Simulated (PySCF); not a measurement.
# C3H10AsBO2: runs on many settings, part 2 of 2

PySCF 2.14.0. Atoms count from 0. Earlier steps stand in the parts before.

### Step 4. Shielding tensors: PBE0/LANL2DZ

Job settings and geometry (Å):

```
{"job": {"kind": "nmr", "xc": "PBE0", "basis": "LANL2DZ", "pop": false, "scf": {"max_cycle": 58}}, "charge": 0, "multiplicity": 1}
C     -1.443985     2.871132     0.980413
O     -0.034632     1.798412     0.497511
B     -0.159900     0.054557     0.268609
C      1.619180    -0.824235    -0.303178
As     3.363652     1.066488    -0.438877
O     -1.714380    -0.734890     0.544236
C     -2.008356    -2.522334     0.324809
H     -1.044143     3.662173     2.087964
H     -2.573815     2.089031     1.326729
H     -1.767442     3.723372    -0.108048
H      1.506627    -1.435786    -1.582372
H      2.050599    -1.836163     0.594716
H      4.924370    -0.152426    -0.457891
H      3.585614     1.229986     1.490960
H     -2.465099    -2.775466    -0.997777
H     -3.014805    -2.914034     1.245058
H     -0.832584    -3.284177     0.558558
```

With the program's defaults for keys left out, this is: GIAO PBE0/LANL2DZ NMR shielding, non-relativistic, gas phase.

Standard output:

```text
final grid: 134048 points
cycle   1  E = -299.9796356075  dE = -1.224e+01  |g| = 1.357e+00  |ddm| = 4.336e+00
cycle   2  E = -288.8782115028  dE =  1.110e+01  |g| = 4.114e+00  |ddm| = 6.017e+00
cycle   3  E = -300.1932016771  dE = -1.131e+01  |g| = 1.095e+00  |ddm| = 6.033e+00
cycle   4  E = -300.6578722539  dE = -4.647e-01  |g| = 4.943e-01  |ddm| = 1.652e+00
cycle   5  E = -300.7014808170  dE = -4.361e-02  |g| = 3.870e-01  |ddm| = 8.455e-01
cycle   6  E = -300.7516899900  dE = -5.021e-02  |g| = 1.007e-01  |ddm| = 4.438e-01
cycle   7  E = -300.7522113123  dE = -5.213e-04  |g| = 8.735e-02  |ddm| = 1.471e-01
cycle   8  E = -300.7543410145  dE = -2.130e-03  |g| = 9.645e-03  |ddm| = 7.106e-02
cycle   9  E = -300.7543769424  dE = -3.593e-05  |g| = 4.756e-03  |ddm| = 1.778e-02
cycle  10  E = -300.7543854042  dE = -8.462e-06  |g| = 1.016e-03  |ddm| = 6.004e-03
cycle  11  E = -300.7543858237  dE = -4.196e-07  |g| = 3.405e-04  |ddm| = 1.688e-03
cycle  12  E = -300.7543858580  dE = -3.422e-08  |g| = 2.014e-04  |ddm| = 5.519e-04
cycle  13  E = -300.7543858705  dE = -1.249e-08  |g| = 6.824e-05  |ddm| = 2.791e-04
cycle  14  E = -300.7543858727  dE = -2.262e-09  |g| = 2.011e-05  |ddm| = 1.143e-04
cycle  15  E = -300.7543858728  dE = -1.255e-10  |g| = 1.385e-05  |ddm| = 4.071e-05
converged SCF energy = -300.7543858728

GIAO shielding tensors (ppm)
atom      isotropic    diamagn.    paramagn.     s11        s22        s33       span
  0 C       32.484     244.026    -211.542     -9.914      5.698    101.667    111.581
  1 O     -197.143     389.713    -586.855   -310.671   -143.534   -137.224    173.446
  2 B       40.091     198.872    -158.781     26.267     38.503     55.502     29.235
  3 C       60.567     251.957    -191.391     27.332     60.786     93.582     66.250
  4 As         nan         nan         nan        nan        nan        nan        nan
  5 O     -220.422     388.551    -608.973   -369.230   -148.899   -143.136    226.094
  6 C       32.334     244.631    -212.297     -5.825      2.689    100.140    105.965
  7 H       21.928      21.422       0.505     20.469     20.925     24.389      3.919
  8 H       21.274      22.694      -1.420     19.159     20.548     24.115      4.956
  9 H       21.916      21.846       0.070     20.381     20.987     24.380      4.000
 10 H       23.333      25.536      -2.203     21.321     23.545     25.133      3.812
 11 H       22.808      25.646      -2.839     20.278     22.948     25.197      4.919
 12 H       22.964      22.235       0.729     21.445     22.203     25.244      3.799
 13 H       22.730      23.997      -1.267     21.293     22.372     24.525      3.232
 14 H       21.856      22.547      -0.691     20.291     21.018     24.257      3.966
 15 H       21.831      21.325       0.506     20.502     20.851     24.140      3.639
 16 H       21.868      23.632      -1.765     20.047     21.229     24.328      4.281
```

Wall time 9.5 s (1 thread of Intel Xeon Platinum 8488C, shared host); peak memory 0.57 GiB.

The run ended normally, but its values are not to be used for the molecule: the shieldings of some atoms came out as not-a-number; all coordinates were scaled by 1.3; the basis LANL2DZ leaves the core to a potential or lacks core functions, which properties at the nuclei need.

### Step 5. Excited states and response: PBE0/def2-SVPD

Job settings and geometry (Å):

```
{"job": {"kind": "uv", "xc": "PBE0", "basis": "def2-SVPD", "nstates": 25, "ntriplets": 5, "tda": true, "scf": {"aux": "def2-universal-jfit", "max_cycle": 91}}, "charge": 0, "multiplicity": 1}
C     -1.110758     2.208563     0.754164
O     -0.026640     1.383394     0.382701
B     -0.123000     0.041967     0.206622
C      1.245523    -0.634027    -0.233214
As     2.587425     0.820375    -0.337598
O     -1.318754    -0.565300     0.418643
C     -1.544889    -1.940257     0.249853
H     -0.803187     2.817056     1.606126
H     -1.979858     1.606947     1.020561
H     -1.359571     2.864132    -0.083114
H      1.158944    -1.104451    -1.217209
H      1.577384    -1.412433     0.457474
H      3.787977    -0.117251    -0.352224
H      2.758165     0.946143     1.146892
H     -1.896230    -2.134974    -0.767521
H     -2.319081    -2.241565     0.957737
H     -0.640449    -2.526290     0.429660
```

Method: TDA PBE0/def2-SVPD, vertical, gas phase, core orbitals frozen in the response.

Standard output:

```text
final grid: 134048 points
cycle   1  E = -2524.6868158229  dE = -5.418e-02  |g| = 1.007e+00  |ddm| = 7.104e+00
cycle   2  E = -2524.5610224718  dE =  1.258e-01  |g| = 1.266e+00  |ddm| = 2.698e+00
cycle   3  E = -2524.8204713972  dE = -2.594e-01  |g| = 1.839e-01  |ddm| = 1.471e+00
cycle   4  E = -2524.8259228786  dE = -5.451e-03  |g| = 3.195e-02  |ddm| = 1.977e-01
cycle   5  E = -2524.8260358194  dE = -1.129e-04  |g| = 1.528e-02  |ddm| = 6.779e-02
cycle   6  E = -2524.8260932912  dE = -5.747e-05  |g| = 3.874e-03  |ddm| = 2.155e-02
cycle   7  E = -2524.8260959332  dE = -2.642e-06  |g| = 9.238e-04  |ddm| = 5.503e-03
cycle   8  E = -2524.8260961144  dE = -1.812e-07  |g| = 2.728e-04  |ddm| = 1.390e-03
cycle   9  E = -2524.8260961303  dE = -1.589e-08  |g| = 7.416e-05  |ddm| = 4.889e-04
cycle  10  E = -2524.8260961318  dE = -1.532e-09  |g| = 1.227e-05  |ddm| = 1.525e-04
cycle  11  E = -2524.8260961319  dE = -3.820e-11  |g| = 3.415e-06  |ddm| = 3.055e-05
converged SCF energy = -2524.8260961319

Static polarisability (au): isotropic 91.278, principal 73.678 94.096 106.060

Singlet excitations
state   eV       nm        f      main configurations
  1   6.0536    204.8   0.05407   H->L 0.95
  2   6.7088    184.8   0.13609   H->L+1 0.72, H->L+4 0.21
  3   6.8143    181.9   0.01447   H->L+2 0.57, H->L+3 0.33
  4   7.1208    174.1   0.01481   H->L+3 0.56, H->L+2 0.35
  5   7.2760    170.4   0.03465   H->L+4 0.48, H->L+5 0.30, H->L+1 0.10
  6   7.3578    168.5   0.04684   H->L+5 0.52, H->L+4 0.18, H-1->L 0.08
  7   7.3946    167.7   0.00756   H-1->L 0.88
  8   7.5023    165.3   0.03576   H-2->L 0.86
  9   7.9195    156.6   0.00963   H->L+6 0.63, H->L+7 0.21
 10   8.0067    154.9   0.00255   H->L+6 0.24, H-2->L+2 0.21, H-2->L+3 0.18
 11   8.0335    154.3   0.01088   H->L+7 0.51, H-2->L+2 0.16
 12   8.1165    152.8   0.00826   H-3->L 0.79
 13   8.2417    150.4   0.02327   H-1->L+1 0.68, H-1->L+2 0.12
 14   8.3040    149.3   0.01708   H->L+8 0.40, H->L+9 0.15, H-1->L+2 0.09
 15   8.3514    148.5   0.02026   H-2->L+1 0.44, H-4->L 0.24
 16   8.3646    148.2   0.02870   H-1->L+2 0.49, H->L+8 0.20
 17   8.4138    147.4   0.04707   H-4->L 0.43, H-2->L+1 0.17, H-1->L+2 0.11
 18   8.4486    146.8   0.08555   H-1->L+3 0.58
 19   8.5208    145.5   0.00671   H->L+9 0.68, H->L+8 0.12
 20   8.5610    144.8   0.02936   H-2->L+2 0.18, H-3->L+2 0.13, H-3->L+3 0.10
 21   8.6130    144.0   0.02535   H-2->L+3 0.25, H-3->L+2 0.18, H-2->L+2 0.16
 22   8.6267    143.7   0.00845   H-5->L 0.35, H-1->L+4 0.15
 23   8.6675    143.0   0.03945   H->L+10 0.30, H-2->L+4 0.15, H-5->L 0.13
 24   8.7258    142.1   0.02276   H-1->L+4 0.45, H-5->L 0.23, H->L+10 0.18
 25   8.7516    141.7   0.07659   H-1->L+4 0.26, H->L+10 0.21, H-2->L+4 0.17

Triplet excitations (Tamm-Dancoff, eV): 5.3229 5.8315 6.2458 6.8052 6.8601
```

It took 49 s on 1 thread of Intel Xeon Platinum 8488C, shared host; peak memory 0.92 GiB.

It converged, yet the result is unsound: the fitting basis def2-universal-jfit is not made for Coulomb and exchange fitting here. Its HOMO lies at -6.88 eV, against -6.86 eV in step 3 (PBE0/pcSseg-1), a different level, so the two don't compare directly.

### Step 6. Spin-spin couplings: B3LYP/STO-3G

The job, as its differences from that of step 5:

```diff
@@ -1,2 +1,2 @@
-{"job": {"kind": "uv", "xc": "PBE0", "basis": "def2-SVPD", "nstates": 25, "ntriplets": 5, "tda": true, "scf": {"aux": "def2-universal-jfit", "max_cycle": 91}}, "charge": 0, "multiplicity": 1}
+{"job": {"kind": "j", "xc": "B3LYP", "basis": "STO-3G", "grid": 3}, "charge": 0, "multiplicity": 1}
 C     -1.110758     2.208563     0.754164
```

Level: B3LYP/STO-3G indirect spin-spin coupling, non-relativistic, gas phase.

Standard output:

```text
coarse grid: 63136 points
cycle   1  E = -2502.2886557939  dE = -1.791e+00  |g| = 7.828e-01  |ddm| = 5.008e+00
cycle   2  E = -2502.2364798346  dE =  5.218e-02  |g| = 9.705e-01  |ddm| = 2.317e+00
cycle   3  E = -2502.5028891613  dE = -2.664e-01  |g| = 1.744e-01  |ddm| = 1.291e+00
cycle   4  E = -2502.5119069845  dE = -9.018e-03  |g| = 5.695e-02  |ddm| = 3.071e-01
cycle   5  E = -2502.5128131874  dE = -9.062e-04  |g| = 1.514e-02  |ddm| = 8.621e-02
cycle   6  E = -2502.5128899822  dE = -7.679e-05  |g| = 2.030e-03  |ddm| = 2.401e-02
cycle   7  E = -2502.5128913266  dE = -1.344e-06  |g| = 7.465e-04  |ddm| = 4.195e-03
final grid: 203072 points
cycle   8  E = -2502.5129073151  dE =  2.512e-08  |g| = 8.151e-04  |ddm| = 2.278e-03
cycle   9  E = -2502.5129072389  dE =  7.621e-08  |g| = 9.615e-04  |ddm| = 2.501e-03
cycle  10  E = -2502.5129075321  dE = -2.932e-07  |g| = 7.518e-05  |ddm| = 1.354e-03
cycle  11  E = -2502.5129075339  dE = -1.834e-09  |g| = 1.277e-05  |ddm| = 1.118e-04
cycle  12  E = -2502.5129075340  dE = -4.775e-11  |g| = 1.450e-06  |ddm| = 1.882e-05
converged SCF energy = -2502.5129075340

Indirect spin-spin couplings (Hz)
  i      j    bonds     total        FC       PSO       DSO        SD
  0 C    1 O    1     13.606    13.166     0.603    -0.164         -
  0 C    2 B    2     -1.933    -1.771    -0.113    -0.042    -0.007
  0 C    3 C    3      2.305     2.366     0.001    -0.062         -
  0 C    5 O    3     -1.141    -1.203     0.082    -0.020         -
  0 C    7 H    1    111.730   111.103    -0.260     0.887         -
  0 C    8 H    1    107.440   106.771    -0.287     0.956         -
  0 C    9 H    1    111.152   110.526    -0.264     0.890         -
  0 C   11 H    4     -0.162     0.112     0.030    -0.304         -
  0 C   14 H    5     -0.241    -0.064     0.008    -0.185         -
  0 C   15 H    5     -0.162    -0.012     0.001    -0.151         -
  0 C   16 H    5     -0.245    -0.009     0.022    -0.258         -
  1 O    2 B    1     -0.313    -3.536     3.860    -0.267    -0.370
  1 O    3 C    2    -10.082   -10.163     0.132    -0.051         -
  1 O    6 C    3      0.092     0.016     0.036     0.040         -
  1 O    7 H    2     -4.727    -4.243    -0.488     0.004         -
  1 O    8 H    2     -0.898    -0.767    -0.138     0.006         -
  1 O    9 H    2     -3.324    -2.847    -0.484     0.007         -
  1 O   10 H    3     -1.657    -1.761     0.029     0.075         -
  1 O   11 H    3     -1.525    -1.644     0.030     0.088         -
  1 O   12 H    4     -4.263    -4.662    -0.034     0.433         -
  1 O   13 H    4     -0.584    -0.415     0.001    -0.170         -
  1 O   15 H    4      0.273     0.042     0.088     0.144         -
  2 B    3 C    1     55.399    55.651    -1.053     0.453     0.348
  2 B    5 O    1     -2.451    -5.964     4.040    -0.248    -0.278
  2 B    6 C    2     -0.482    -0.321    -0.120    -0.038    -0.002
  2 B    7 H    3      1.828     2.290    -0.003    -0.467     0.008
  2 B    8 H    3      1.678     1.803    -0.330     0.221    -0.016
  2 B    9 H    3      1.137     1.549    -0.045    -0.359    -0.008
  2 B   10 H    2     -4.790    -5.303     0.056     0.370     0.087
  2 B   11 H    2     -4.046    -4.513     0.050     0.334     0.083
  2 B   12 H    3      2.800     3.350     0.116    -0.676     0.010
  2 B   13 H    3      0.584     0.415    -0.023     0.200    -0.007
  2 B   14 H    3      0.450     0.720    -0.079    -0.178    -0.013
  2 B   15 H    3      3.222     3.703     0.047    -0.558     0.029
  2 B   16 H    3      1.085     0.994    -0.195     0.277     0.009
  3 C    5 O    2      1.155     0.918     0.263    -0.027         -
  3 C    6 C    3      0.925     0.907    -0.029     0.047         -
  3 C    7 H    4     -0.616    -0.417     0.029    -0.228         -
  3 C    8 H    4     -0.437    -0.286     0.033    -0.184         -
  3 C    9 H    4     -0.640    -0.460     0.026    -0.207         -
  3 C   10 H    1    102.442   101.344    -0.252     1.349         -
  3 C   11 H    1    102.416   101.352    -0.288     1.351         -
  3 C   12 H    2     -1.658    -1.648     0.062    -0.071         -
  3 C   13 H    2     -2.063    -2.090     0.089    -0.062         -
  3 C   14 H    4     -0.162    -0.225    -0.008     0.071         -
  3 C   15 H    4     -0.337    -0.192     0.038    -0.183         -
  3 C   16 H    4      0.355    -0.070    -0.050     0.475         -
  5 O    6 C    1     12.180    11.666     0.665    -0.151         -
  5 O    7 H    4      0.188     0.035     0.041     0.112         -
  5 O    8 H    4     -0.153     0.091     0.042    -0.286         -
  5 O   10 H    3     -0.183    -0.329     0.173    -0.026         -
  5 O   11 H    3     -0.136    -0.309     0.200    -0.027         -
  5 O   12 H    4      0.294     0.113    -0.006     0.187         -
  5 O   14 H    2     -1.660    -1.286    -0.431     0.057         -
  5 O   15 H    2     -6.210    -5.787    -0.474     0.051         -
  5 O   16 H    2     -0.389    -0.266    -0.182     0.059         -
  6 C    7 H    5     -0.290    -0.031     0.024    -0.283         -
  6 C    9 H    5     -0.277    -0.041     0.016    -0.252         -
  6 C   14 H    1    109.668   109.071    -0.264     0.861         -
  6 C   15 H    1    111.866   111.263    -0.240     0.843         -
  6 C   16 H    1    107.428   106.815    -0.288     0.902         -
  7 H    8 H    2    -10.682    -8.986     0.498    -2.194         -
  7 H    9 H    2    -11.502    -9.770     0.552    -2.283         -
  7 H   10 H    5     -0.998     0.105     0.222    -1.326         -
  7 H   11 H    5     -0.238     0.515     0.129    -0.882         -
  7 H   12 H    6     -1.602    -0.054     0.143    -1.691         -
  7 H   13 H    6      0.595     0.031    -0.086     0.649         -
  7 H   14 H    6     -0.792     0.118     0.177    -1.087         -
  7 H   15 H    6     -0.569     0.053     0.092    -0.715         -
  7 H   16 H    6     -0.795     0.006     0.152    -0.953         -
  8 H    9 H    2    -10.800    -9.140     0.491    -2.151         -
  8 H   10 H    5     -0.790    -0.040     0.181    -0.931         -
  8 H   11 H    5     -0.721    -0.022     0.160    -0.859         -
  8 H   12 H    6     -1.135     0.380     0.199    -1.713         -
  8 H   13 H    6     -0.379     0.067     0.123    -0.569         -
  8 H   14 H    6     -0.381     0.011     0.034    -0.425         -
  8 H   16 H    6     -0.792    -0.040     0.139    -0.892         -
  9 H   11 H    5     -0.910     0.182     0.226    -1.319         -
  9 H   12 H    6     -1.763    -0.064     0.170    -1.869         -
  9 H   13 H    6     -0.619    -0.006     0.112    -0.724         -
  9 H   14 H    6     -0.279     0.190     0.058    -0.527         -
  9 H   15 H    6     -0.702     0.015     0.118    -0.835         -
  9 H   16 H    6     -0.860     0.049     0.185    -1.095         -
 10 H   11 H    2    -13.280   -12.843     0.530    -0.967         -
 10 H   12 H    3      0.655     0.790     0.010    -0.145         -
 10 H   13 H    3      6.916     9.780     0.392    -3.256         -
 10 H   14 H    5      1.029     0.295    -0.183     0.917         -
 10 H   15 H    5     -0.701     0.054     0.201    -0.956         -
 10 H   16 H    5      1.180     0.051    -0.247     1.376         -
 11 H   12 H    3      4.989     4.002    -0.180     1.166         -
 11 H   13 H    3      4.452     3.580    -0.169     1.042         -
 11 H   15 H    5     -0.302     0.087     0.095    -0.484         -
 11 H   16 H    5      2.229     0.155    -0.441     2.515         -
 12 H   13 H    2    -10.740   -10.607    -0.051    -0.082         -
 12 H   14 H    6     -0.645    -0.024     0.109    -0.730         -
 12 H   15 H    6     -0.763    -0.017     0.135    -0.882         -
 13 H   14 H    6     -0.768    -0.007     0.153    -0.914         -
 13 H   15 H    6     -0.452    -0.002     0.100    -0.550         -
 14 H   15 H    2    -11.540    -9.707     0.543    -2.376         -
 14 H   16 H    2    -11.116    -9.405     0.468    -2.180         -
 15 H   16 H    2    -11.040    -9.234     0.496    -2.302         -
```

It took 9.9 s on 1 thread of Intel Xeon Platinum 8488C, shared host; peak memory 0.78 GiB.

The basis is not made for couplings: without tight functions at the nuclei these values are rough.

In short: J(C0,H7) 109.9 Hz, J(C3,H10) 102.4 Hz, J(B2,C3) 55.4 Hz (means over like pairs).

### Step 7. Comparing the runs: spin-spin couplings

Couplings (Hz), each a mean over the pairs like the one named, with basis size and wall time:

```csv
run,C0–H7,C3–H10,B2–C3,O1–B2,H10–H11,C0–O1,H12–H13,functions,time
PBE0/def2-SVPD,180.0,155.6,130.7,-39.2,-14.7,13.0,-15.1,244,1.8 min
B3LYP/STO-3G,109.9,102.4,55.4,-1.4,-13.3,12.9,-10.7,58,9.9 s
```

### Step 8. Results

This closing draws on all 2 parts.

```
                                                                  quantity                                            value
                            largest coupling of the table (PBE0/def2-SVPD)   ¹J(C,H) C0–H7, 180.0 Hz (mean over like pairs)
   ¹³C shifts against TMS (PBE0/pcSseg-1, means over atoms taken as alike)                                   53.9, -0.6 ppm
    ¹H shifts against TMS (PBE0/pcSseg-1, means over atoms taken as alike)                             3.93, 2.99, 0.95 ppm
   ¹⁷O shifts against H2O (PBE0/pcSseg-1, means over atoms taken as alike)                                        112.0 ppm
                               ¹¹B shifts against BF3·OEt2 (PBE0/pcSseg-1)                                         28.2 ppm
                                  ⁷⁵As shifts against AsH3 (PBE0/pcSseg-1)                                          250 ppm
potential on the surface of density 0.002 e/bohr³, 1st and 99th percentile                               -1.12 V and 0.89 V
                                   range of J(C0,H7), mean over like pairs                                109.9 to 180.0 Hz
                                             property runs in this session  5, of which 0 failed and 3 gave unsound results
```

What this shows: Single values in the summary come from the first sound run of each kind (PBE0/def2-SVPD; PBE0/pcSseg-1), which need not be the best level. In the run at PBE0/def2-SVPD, the largest coupling of the table is C0–H7 (mean over like pairs), 180.0 Hz, of which the Fermi-contact term gives 179.0 Hz. Couplings across rotatable bonds belong to this one conformer; where others are populated, the observed values are averages. The most deshielded hydrogen is H7, H8, H9, H14, H15, H16 (mean) (hydrogen on a methyl carbon bonded to O), at 3.93 ppm: its carbon carries O, hence the downfield position. At PBE0/pcSseg-1: The widest tensor belongs to As4: span 337 ppm, with a paramagnetic part of -1135 ppm. The coupling C0–H7, as a mean over pairs of its kind, runs from 109.9 Hz (B3LYP/STO-3G) to 180.0 Hz (PBE0/def2-SVPD). Spin-orbit coupling is left out, which matters for shieldings and couplings at and beside the heavy atoms. Couplings from bases without tight functions are rough.
